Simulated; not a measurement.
# Ag2Au: one candidate structure

Where does Ag2Au go from the start given, cubic Laves (C15) type (Fd-3m, No. 227)?

Program: an electronic-structure code. Level of theory: DFT PBE, scalar-relativistic, plane waves, PAW. These are calculated values, not measurements.

**1. The system as given**

It takes space group Fd-3m (No. 227, cubic). The conventional cell has a = 7.742 Å, b = 7.742 Å, c = 7.742 Å, α = 90.00°, β = 90.00°, γ = 90.00°. Ag (site symmetry -3m) has 6 Ag at 2.74 Å as nearest neighbours. Au (site symmetry -43m) is surrounded by 12 Ag at 3.21 Å and 4 Au at 3.35 Å.

Structure file:

```xyz
6
Lattice="0.0000 3.8712 3.8712 3.8712 0.0000 3.8712 3.8712 3.8712 0.0000" Properties=species:S:1:pos:R:3 pbc="T T T"
Ag    4.8390    4.8390    4.8390
Ag    4.8390    2.9034    2.9034
Ag    2.9034    2.9034    4.8390
Ag    2.9034    4.8390    2.9034
Au    0.0000    0.0000    0.0000
Au    1.9356    1.9356    1.9356
```

**2. Probe: one point at the start**

File input.yaml:

```yaml
crystal:
  lattice:
    - [0.0, 3.8712077297, 3.8712077297]
    - [3.8712077297, 0.0, 3.8712077297]
    - [3.8712077297, 3.8712077297, 0.0]
  atoms:
    - { symbol: Ag, position: [0.625, 0.625, 0.625] }
    - { symbol: Ag, position: [0.125, 0.625, 0.625] }
    - { symbol: Ag, position: [0.625, 0.625, 0.125] }
    - { symbol: Ag, position: [0.625, 0.125, 0.625] }
    - { symbol: Au, position: [0.0, 0.0, 0.0] }
    - { symbol: Au, position: [0.25, 0.25, 0.25] }
basis:
  ecutwfc: 420
kpoints:
  mp_grid: { grid: [4, 4, 4] }
hamiltonian:
  xc: pbe
scf:
  occupations: { method: gaussian, width: 0.1 }
  lower_state_search: "off"
output:
  forces: true
  stress: true
  eigenvalues: true
```

On the command line:

```console
> dft run input.yaml --threads 1 --pin off --max-ram 2560MiB --backend cpu --events-out ev --progress --plain --runs-dir out
```

Output, cut to the lines that bear on the results:

```text
[...]
SCF converged after 6 iterations
Free energy (F): -56659.677112 eV
[...]
E sigma→0 (E₀):  -56659.667834 eV
Entropy (-TS):   -0.018556 eV (-3.093 meV/atom)
Fermi energy:    15.938570 eV
[...]
--- Forces (eV/Å), atoms counted from 1 ---
  atom   1  Ag     0.00000000    -0.00000000     0.00000000
  atom   2  Ag     0.00000000    -0.00000000     0.00000000
  atom   3  Ag     0.00000000    -0.00000000    -0.00000000
  atom   4  Ag     0.00000000    -0.00000000    -0.00000000
  atom   5  Au    -0.00000000     0.00000000     0.00000000
  atom   6  Au    -0.00000000     0.00000000     0.00000000
[...]
--- Stress (GPa, compression-positive) ---
       -2.018438      -0.000000       0.000000
        0.000000      -2.018438       0.000000
        0.000000       0.000000      -2.018438
  P = ⅓ Tr σ = -2.0184 GPa (-20.184 kbar)
--- Band table (eV; the first three rows and the last of 8) ---
[...]
```

It took 3.8 s on 1 thread of Arm Neoverse V1, shared host; peak memory 0.39 GiB.

The probe gives pressure -2.0 GPa, largest force 0.00 eV/Å, gap on this mesh none (metal). The gap decides the next run's mesh: 8×8×8 points.

[end of part 1 of 4]
